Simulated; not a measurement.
# PaTe2 (CdCl2 type): the equilibrium volume

Aim: the volume at which the pressure of PaTe2 (CdCl2 type) vanishes. The cell was built by placing the elements on the sites of a structure type; the runs don't test whether it is the stable form.

Program: an electronic-structure code. Level of theory: DFT PBE, scalar-relativistic, plane waves, PAW. These are calculated values, not measurements.

9 further runs of the same task are left out: 9 that didn't finish.

### Step 1. The structure to begin with

It takes space group R-3m (No. 166, trigonal). The conventional cell has a = 4.695 Å, b = 4.695 Å, c = 21.291 Å, α = 90.00°, β = 90.00°, γ = 120.00°. Around Pa (site symmetry -3m) lie 6 Te at 3.22 Å. Te (site symmetry 3m) is surrounded by 3 Pa at 3.22 Å.

Structure file:

```cif
data_structure
_symmetry_space_group_name_H-M 'P 1'
_symmetry_Int_Tables_number 1
_cell_length_a 7.5969
_cell_length_b 7.5969
_cell_length_c 7.5969
_cell_angle_alpha 35.996
_cell_angle_beta 35.996
_cell_angle_gamma 35.996
_cell_volume 135.46
loop_
_atom_site_label
_atom_site_type_symbol
_atom_site_fract_x
_atom_site_fract_y
_atom_site_fract_z
_atom_site_occupancy
Pa1 Pa 0.00000 0.00000 0.00000 1
Te1 Te 0.25200 0.25200 0.25200 1
Te2 Te 0.74800 0.74800 0.74800 1
```

The moments start at Pa 1.00 μB.

### Step 2. The first run (PBE, 6×6×6 mesh)

input.yaml reads:

```yaml
crystal:
  lattice:
    - [2.3473416583, 1.3552383383, 7.0968978969]
    - [-2.3473416583, 1.3552383383, 7.0968978969]
    - [0.0, -2.7104766766, 7.0968978969]
  atoms:
    - { symbol: Pa, position: [0.0, 0.0, 0.0], spin: 1.0 }
    - { symbol: Te, position: [0.252, 0.252, 0.252] }
    - { symbol: Te, position: [0.748, 0.748, 0.748] }
basis:
  ecutwfc: 420
  ecutrho_ratio: 4
kpoints:
  mp_grid: { grid: [6, 6, 6] }
hamiltonian:
  xc: pbe
scf:
  occupations: { method: gaussian, width: 0.05 }
output:
  forces: true
  stress: true
  eigenvalues: true
  populations: true
magnetization:
  spin_polarized: true
```

The log of the run (excerpt; [...] marks lines left out):

```text
Warning: where an SCF of this run starts from atoms to list the orders of its open shells, Pa (site 0, from 0) starts with 1.24 μB on its 5f shell, in the place of the 1.00 μB that the deck gives it: an open f shell starts with all that it can hold by Hund's first rule. To start from [...]
Warning: RAYON_NUM_THREADS=2 ignored (pool sized by the plan → 2); use --threads N
[...]
Pa: projections on atomic orbitals take those of the free atom [Xe 4f14 5d10] 5f2 6s2 6p6 6d1 7s2, of charge +0.00 (hamiltonian.pseudopotentials.projection_atoms); the dataset's partial waves leave at most 6.5e-5 of an orbital's norm unspanned inside its sphere
band count auto-derived: 32 (N_el = 45.0; filled up to band 23; 28 by the electrons, moments and atoms)
[...]
Pseudopotentials: kind: paw
Pseudopotential: Pa, paw, valence charge 13, recommended cutoff 420 eV (normal), Pa.paw
Pseudopotential: Te, paw, valence charge 16, recommended cutoff 420 eV (normal), Te.paw
Functional definition: PBE
[...]
Crystal: 3 atoms, lattice volume = 135.460 Å³
Basis set: ecut = 420 eV, 2633 PW (Γ), FFT grids on a1−a3, a2−a3, a3, exchange–correlation on 64×64×108 points (8 copies of the dense FFT grid, shifted against one another)
Bands: 32, of which v1, the nominal top of the filled ones, is band 23 counted from 1 (22 counted from 0)
Symmetry: 12 space group operations
Space group: R-3m (ITA 166), of the structure as read, at distance tolerance 5.1e-5 Å
Magnetic group: BNS 166.97 (UNI 1327), of the structure as read, at distance tolerance 5.1e-5 Å
k-points: 32 of 216
[...]
Starting moments: Σ|m| = 1 μB on 1 of 3 sites
[...]
SCF iter   1: F=—  HF=-27609.793759 eV  |F-HF|=—  |Δ(HF+E_count)|=         —  Δρ=1.34e-2 (↑1.34e-2 ↓1.34e-2)  dr2=1.43e0  dr2_m=7.47e-2  M=1.000 μB ∫|m|=1.133 μB  β_m=0.30  ethr=3.10e-3  ⟨swp⟩=6.1  Hψ=8454  notcnv=0
[...]
spin=Collinear: Kerker preconditioning applied to the charge; magnetization (m = ρ↑ − ρ↓) channel mixes plain (no charge-response kernel on spin).
[...]
SCF iter  14: F=-27609.771477 eV  HF=-27609.771477 eV  |F-HF|=4.41e-8  |Δ(HF+E_count)|=   1.63e-8  Δρ=3.44e-6 (↑3.44e-6 ↓1.50e-6)  dr2=5.53e-8  dr2_m=1.63e-9  M=1.000 μB ∫|m|=1.261 μB  ethr=3.00e-11  ⟨swp⟩=9.2  Hψ=8506  notcnv=0
[...]
SCF converged after 14 iterations
Magnetization: 1.0000 μB (23.0000 up, 22.0000 down)
Absolute magnetization: 1.2595 μB (∫|ρ↑−ρ↓|, with the PAW one-centre terms)
Spin contamination: 0.0143 ħ² per cell (⟨S²⟩ above its minimum at these occupations)
Per-site moments (μB) at R_I (Å): [(1.0131047592538591, 1.326767733919245), (-0.04883601052939625, 1.3267677339192452), (-0.04883601052939631, 1.326767733919245)]
Free energy (F): -27609.771477 eV
[...]
E sigma→0 (E₀):  -27609.770855 eV
Entropy (-TS):   -0.001244 eV (-0.415 meV/atom)
Fermi energy:    6.991112 eV
[...]
--- Forces (eV/Å), atoms counted from 1 ---
  atom   1  Pa    -0.00000000    -0.00000000     0.00000000
  atom   2  Te     0.00000000    -0.00000000     0.69503962
  atom   3  Te     0.00000000     0.00000000    -0.69503962
[...]
--- Stress (GPa, compression-positive) ---
       -4.757942       0.000000       0.000000
        0.000000      -4.757942      -0.000000
        0.000000      -0.000000      -2.630775
  P = ⅓ Tr σ = -4.0489 GPa (-40.489 kbar)
--- Band table (eV; the first three rows and the last of 64) ---
[...]
--- Löwdin populations: 3 sites ---
  site symbol       q [e]    m [muB]
     0     Pa     12.7660     1.1579
     1     Te     16.0727    -0.0815
     2     Te     16.0727    -0.0815
  spilling = 0.001968 (of n_electrons = 45.000000)
```

Run time: 11 s. Hardware: 2 threads of an x86-64 CPU, shared host; peak memory 0.61 GiB.

This gives: volume 45.153 Å³/atom, pressure -4.05 GPa, mesh gap 0.10 eV, moments in the atoms' spheres Pa 1.01 μB.

### Step 3. Shape and atoms relaxed at this volume (PBE, 6×6×6 mesh)

input.yaml: that of step 2 with these lines changed.

```diff
@@ -6,3 +6,3 @@
   atoms:
-    - { symbol: Pa, position: [0.0, 0.0, 0.0], spin: 1.0 }
+    - { symbol: Pa, position: [0.0, 0.0, 0.0], spin: 1.11 }
     - { symbol: Te, position: [0.252, 0.252, 0.252] }
@@ -18,2 +18,3 @@
   occupations: { method: gaussian, width: 0.05 }
+  lower_state_search: "off"
 output:
@@ -25 +26,11 @@
   spin_polarized: true
+relax:
+  f_tol: 0.04
+  max_steps: 40
+  cell: { stress_tol: 0.4, fix: [volume] }
+checkpoint:
+  read: start.run
+  write: ck
+  compress: false
+  write_wavefunctions: false
+  write_every: 100000
```

It reads its starting density from start.run, saved by an earlier run on this cell.

The log of the run:

```text
Warning: checkpoint.read: spin seed differs: saved f3a81d479894…, current bbc902874916…; the loaded state replaces the seed-built initial guess (but the starting_ns of a DFT+U solve that opens without the state's occupation matrices), so the run may converge into the producing seed's basin, or, where the symmetry group that follows from this deck's starting moments and starting_ns does not hold the saved magnetisation, lose that magnetisation at its first build. Where atoms have moved since the state was saved, this difference can also decide whether moments are moved with them. A self-consistent run of this deck without the state starts from its starting moments and, under a DFT+U term, its starting_ns
Warning: RAYON_NUM_THREADS=2 ignored (pool sized by the plan → 2); use --threads N
basis.fft_grid_basis auto: the FFT boxes are laid along the combinations [[1, 0, -1], [0, 1, -1], [0, 0, 1]] of the cell's own vectors, 4.695, 4.695 and 7.597 Å long. The dense box has 32×32×54 points. Along the cell's own vectors, as sized, it would have 54×54×54, 2.85 times as many. Of the 12 symmetry operations that the crystal satisfies within crystal.symmetry.tolerance (time reversal apart; of a slab, those that keep its plane) the dense box along the cell's own vectors carries 12, and the one as laid loses 8 of those. basis.fft_grid_basis: typed keeps the cell's own vectors: state it where this run's energies or levels are differenced outside the engine with another run's, or held beside a run that keeps those vectors.
Pa: projections on atomic orbitals take those of the free atom [Xe 4f14 5d10] 5f2 6s2 6p6 6d1 7s2, of charge +0.00 (hamiltonian.pseudopotentials.projection_atoms); the dataset's partial waves leave at most 6.5e-5 of an orbital's norm unspanned inside its sphere
band count auto-derived: 32 (N_el = 45.0; filled up to band 23; 28 by the electrons, moments and atoms)
Engine: dft, x86_64-unknown-linux-gnu
Pseudopotentials: kind: paw
Pseudopotential: Pa, paw, valence charge 13, recommended cutoff 420 eV (normal), Pa.paw
Pseudopotential: Te, paw, valence charge 16, recommended cutoff 420 eV (normal), Te.paw
Functional definition: PBE
  parameter kappa = 0.804
  parameter beta = 0.06672455060314922
  exchange = pbe_x(kappa = kappa, mu = beta*pi^2/3)
  correlation = pbe_c(beta = beta)
Crystal: 3 atoms, lattice volume = 135.460 Å³
Basis set: ecut = 420 eV, 2633 PW (Γ), FFT grids on a1−a3, a2−a3, a3, exchange–correlation on 64×64×108 points (8 copies of the dense FFT grid, shifted against one another)
Bands: 32, of which v1, the nominal top of the filled ones, is band 23 counted from 1 (22 counted from 0)
Symmetry: 12 space group operations
Space group: R-3m (ITA 166), of the structure as read, at distance tolerance 5.1e-5 Å
Magnetic group: BNS 166.97 (UNI 1327), of the structure as read, at distance tolerance 5.1e-5 Å
k-points: 32 of 216
Non-local potential: Pa, projectors of the file, l = 0: 3, l = 1: 2, l = 2: 2, l = 3: 3
Non-local potential: Te, projectors of the file, l = 0: 2, l = 1: 2, l = 2: 2, l = 3: 2
PAW form: soft (Blöchl's): semilocal exchange-correlation on the pseudo side does not see the compensation charge
PAW one-centre angular grid: Pa, 590 points (default); XC on 64 Gauss nodes
PAW one-centre angular grid: Te, 590 points (default); XC on 64 Gauss nodes
Initial density: read from a saved state, or passed on in memory by an earlier SCF of this step, an earlier step, the calling program or the single point that the run made first
Stability of the state it starts from, as read at its close in the collinear treatment: not read negative (Ritz values of 1 − χ₀K, real part plus size of imaginary part, from 0.49 to 0.86, by its mixing steps under the symmetry group of the SCF that read it); its run was given moments
Starting moments: Σ|m| = 1.11 μB on 1 of 3 sites; this step starts from the density that it was given
Initial wavefunctions: pseudopotential atomic-orbital guess
Functional: x = pbe(κ = 0.804, μ = 0.2195149727645171), c = pbe(β = 0.06672455060314922)
iter 1 solved again at ethr=2.24e-7 eV; its pass at ethr=3.10e-3 eV (dr2=1.01e-4 eV) is discarded
SCF iter   1: F=—  HF=-27609.771477 eV  |F-HF|=—  |Δ(HF+E_count)|=         —  Δρ=5.56e-6 (↑5.56e-6 ↓1.78e-6)  dr2=8.31e-8  dr2_m=6.22e-9  M=1.000 μB ∫|m|=1.261 μB  β_m=0.30  ethr=2.24e-7  ⟨swp⟩=3.4  Hψ=14411  notcnv=0
preconditioner: auto → Resta (q_TF=auto, 2.271 Å⁻¹)  ε∞=7.3  [insulator: Δε(μ)=0.102 eV  Ē_g=5.243 eV  σ=0.050 eV  W_gap=0.85  n_scr=28 (ndim 8)  ℏωp=13.2 eV  f_vac=0.115  D(μ)=0.99/eV (n_scr^D=2)  ε∞_Penn≈7.3]
spin=Collinear: Resta preconditioning applied to the charge; magnetization (m = ρ↑ − ρ↓) channel mixes plain (no charge-response kernel on spin).
SCF iter   2: F=—  HF=-27609.771477 eV  |F-HF|=—  |Δ(HF+E_count)|=   1.31e-7  Δρ=8.60e-7 (↑8.60e-7 ↓3.68e-7)  dr2=1.28e-9  dr2_m=1.97e-10  M=1.000 μB ∫|m|=1.261 μB  β_m=0.30  ethr=1.85e-10  ⟨swp⟩=7.8  Hψ=9332  notcnv=0
SCF iter   3: F=-27609.771477 eV  HF=-27609.771477 eV  |F-HF|=7.20e-10  |Δ(HF+E_count)|=  1.78e-10  Δρ=5.92e-7 (↑5.92e-7 ↓2.90e-7)  dr2=6.88e-10  dr2_m=1.00e-10  M=1.000 μB ∫|m|=1.261 μB  ethr=2.85e-12  ⟨swp⟩=1.0  Hψ=4632  notcnv=0
SCF 1 converged in 3 iterations: F = -27609.771477 eV  dr2 = 6.88e-10
relax step   1: F+E_penalty+E_count = -27609.77147684 eV  Δ(F+E_penalty+E_count) = +0.000e0 eV  max|allowed force component| = 6.950e-1 eV/Å  Δτ_max = 0.0000 Å  P = -4.049 GPa  Ω = 135.460 Å³  fix = [volume]  reactions: volume -4.049 GPa  (3 SCF iters, dr2 threshold 1.00e-7 eV, accepted)
[... 25 lines left out ...]
relax step   2: F+E_penalty+E_count = -27609.92253465 eV  Δ(F+E_penalty+E_count) = -1.511e-1 eV  max|allowed force component| = 1.858e-1 eV/Å  Δτ_max = 0.1953 Å  P = -1.008 GPa  Ω = 135.460 Å³  fix = [volume]  reactions: volume -1.008 GPa  (15 SCF iters, dr2 threshold 3.00e-7 eV, accepted)
[... 13 lines left out ...]
relax step   3: F+E_penalty+E_count = -27609.99103917 eV  Δ(F+E_penalty+E_count) = -6.850e-2 eV  max|allowed force component| = 1.185e-1 eV/Å  Δτ_max = 0.0081 Å  P = -0.880 GPa  Ω = 135.460 Å³  energy of the carried Pulay correction = -7.205e-18 eV  fix = [volume]  reactions: volume -0.880 GPa  (8 SCF iters, dr2 threshold 3.00e-7 eV, accepted)
[... 14 lines left out ...]
relax step   4: F+E_penalty+E_count = -27610.04864614 eV  Δ(F+E_penalty+E_count) = -5.761e-2 eV  max|allowed force component| = 6.230e-2 eV/Å  Δτ_max = 0.0176 Å  P = -0.940 GPa  Ω = 135.460 Å³  energy of the carried Pulay correction = -9.607e-18 eV  fix = [volume]  reactions: volume -0.940 GPa  (8 SCF iters, dr2 threshold 3.00e-7 eV, accepted)
[... 14 lines left out ...]
relax step   5: F+E_penalty+E_count = -27610.06344739 eV  Δ(F+E_penalty+E_count) = -1.480e-2 eV  max|allowed force component| = 3.078e-2 eV/Å  Δτ_max = 0.0324 Å  P = -0.075 GPa  Ω = 135.460 Å³  energy of the carried Pulay correction = +4.803e-18 eV  fix = [volume]  reactions: volume -0.075 GPa  (8 SCF iters, dr2 threshold 3.00e-7 eV, accepted)
[... 13 lines left out ...]
relax step   6: F+E_penalty+E_count = -27610.06864739 eV  Δ(F+E_penalty+E_count) = -5.200e-3 eV  max|allowed force component| = 3.114e-2 eV/Å  Δτ_max = 0.0000 Å  P = +0.012 GPa  Ω = 135.460 Å³  fix = [volume]  reactions: volume +0.012 GPa  stress off target by 3.32e-2 GPa on what of the cell is left free  SCF on the basis re-selected at this cell (its energy is not comparable with the rows above)  (7 SCF iters)
basis re-selected at this cell: Δ(F+E_penalty+E_count) = -5.200e-3 eV, ΔP = +0.087 GPa vs the last step (what re-selecting the basis moved, of the pressure what is left beyond the Pulay correction that the steps carried, after the strain that the cell walked since its last selection, with what the two solves' SCF thresholds leave and, on support functions, any second-order correction that the steps lacked; it is no measure of the basis error at this ecutwfc). The dense FFT grid was sized anew with the basis: this SCF ran on 30×30×60 points, the steps before it on 32×32×54, so part of this shift can come from that change (see relax.cell in the input reference). This SCF's stress stands 3.32e-2 GPa from its target on what of the cell is left free (relax.cell.stress_tol is 4.00e-1 GPa) and its largest allowed force component is 3.11e-2 eV/Å (relax.f_tol is 4.00e-2 eV/Å): within both
SCF converged after 7 iterations
Magnetization: 1.0000 μB (23.0000 up, 22.0000 down)
Absolute magnetization: 1.1786 μB (∫|ρ↑−ρ↓|, with the PAW one-centre terms)
Spin contamination: 0.0095 ħ² per cell (⟨S²⟩ above its minimum at these occupations)
Per-site moments (μB) at R_I (Å): [(0.8654683932191195, 1.2701976568197466), (-0.03280807461457353, 1.2701976568197466), (-0.032808074614573635, 1.2701976568197488)]
Free energy (F): -27610.068647 eV
Harris-Foulkes:  -27610.068647 eV  (|F-HF|=2.63e-9)
Internal energy: -27610.064405 eV  (E = F + TS)
E sigma→0 (E₀):  -27610.066526 eV
Entropy (-TS):   -0.004242 eV (-1.414 meV/atom)
Fermi energy:    6.892945 eV
--- Per-component energies (eV) ---
  E_band       = -692.994792
  E_kinetic    = 605.453264
  E_local      = -4772.905990  (includes V_loc(G=0)·N_el)
  E_nonlocal   = -423.068734
  E_hartree    = 2573.630844
  E_xc         = -480.205367
  E_vxc        = -381.859316  (∫ρ·V_xc dr)
  E_paw        = -21790.077549  (= ΣΔE_a)
  E_vpaw       = -867.873631  (= ΣTr[D̂ρ^β])
  E_aug_tail   = -0.000352  (compensation charges beyond the density's cutoff)
  E_ewald      = -3322.890520
  E_smearing   = -0.004242  (= −TS)
  E_closure    = 0.000000  (closes the sum)
  Σ components = -27610.068647   (vs F -27610.068647, Δ=0.00e0)
--- Forces (eV/Å), atoms counted from 1 ---
  atom   1  Pa    -0.00000000     0.00000000     0.00000000
  atom   2  Te    -0.00000000    -0.00000000    -0.03113524
  atom   3  Te     0.00000000     0.00000000     0.03113524
  max |Σ_I F_I| component: 2.31e-18 eV/Å
--- Stress (GPa, compression-positive) ---
       -0.004313       0.000000       0.000000
        0.000000      -0.004313      -0.000000
        0.000000      -0.000000       0.045510
  P = ⅓ Tr σ = 0.0123 GPa (0.123 kbar)
--- Band table (eV; the first three rows and the last of 64) ---
  k-point 0 ↑: bands = ["-35.7716", "-29.6105", "-29.6105", "-29.6100", "-29.6100", "-29.5987", "-29.5984", "-29.5947", "-29.5947", "-29.5942", "-29.5942", "-12.4871", "-12.2117", "-12.2117", "-4.5845", "-3.5669", "2.7960", "4.1713", "4.1713", "4.9921", "5.3410", "5.3410", "6.7864", "7.3337", "7.3337", "7.5595", "7.9324", "7.9324", "8.3095", "8.3475", "8.4280", "8.4280"]
[... 3 lines left out ...]
--- Relaxed structure (5 steps of the walk, 5 accepted, 1 SCFs on fresh bases) ---
  F+E_penalty+E_count = -27610.06864739 eV   max|allowed force component| = 3.114e-2 eV/Å   (the final SCF, on the basis selected at the relaxed cell)
  cell:  # Å, volume = 135.4602 Å³
    - [2.1764769121531136, 1.256589531116606, 8.254923263353893]
    - [-2.1764769121531136, 1.256589531116606, 8.254923263353893]
    - [3.904116896920649e-34, -2.513179062233212, 8.254923263353893]
  atoms:
    - { symbol: Pa, position: [-1.08637354340694e-19, -1.0863735434069412e-19, -1.0863735434069207e-19] }
    - { symbol: Te, position: [0.26148634351608485, 0.26148634351608485, 0.26148634351608485] }
    - { symbol: Te, position: [0.7385136564839153, 0.7385136564839153, 0.7385136564839153] }
--- Löwdin populations: 3 sites ---
  site symbol       q [e]    m [muB]
     0     Pa     13.0882     1.1196
     1     Te     15.9084    -0.0659
     2     Te     15.9084    -0.0659
  spilling = 0.002113 (of n_electrons = 45.000000)
```

It took 47 s on 2 threads of an x86-64 CPU, shared host; peak memory 0.63 GiB.

Step by step:

```
step  energy from step 1 (meV/atom)  largest force component (eV/Å)  pressure (GPa)  volume (Å³/atom)
   1                            0.0                           0.695           -4.05            45.153
   2                          -50.4                           0.186           -1.01            45.153
   3                          -73.2                           0.118           -0.88            45.153
   4                          -92.4                           0.062           -0.94            45.153
   5                          -97.3                           0.031           -0.07            45.153
   6                          -99.1                           0.031            0.01            45.153
```

Step 1 is the start. Step 6 repeats the geometry before it on a plane-wave basis chosen anew for the final cell, which shifts the energy by -1.7 meV/atom. The run keeps the 12 symmetry operations that it found, so it can't reach a distortion that breaks them.

This gives: volume 45.153 Å³/atom, pressure 0.01 GPa, metallic, moments in the atoms' spheres Pa 0.87 μB.

(Part 1 of 2 ends here.)
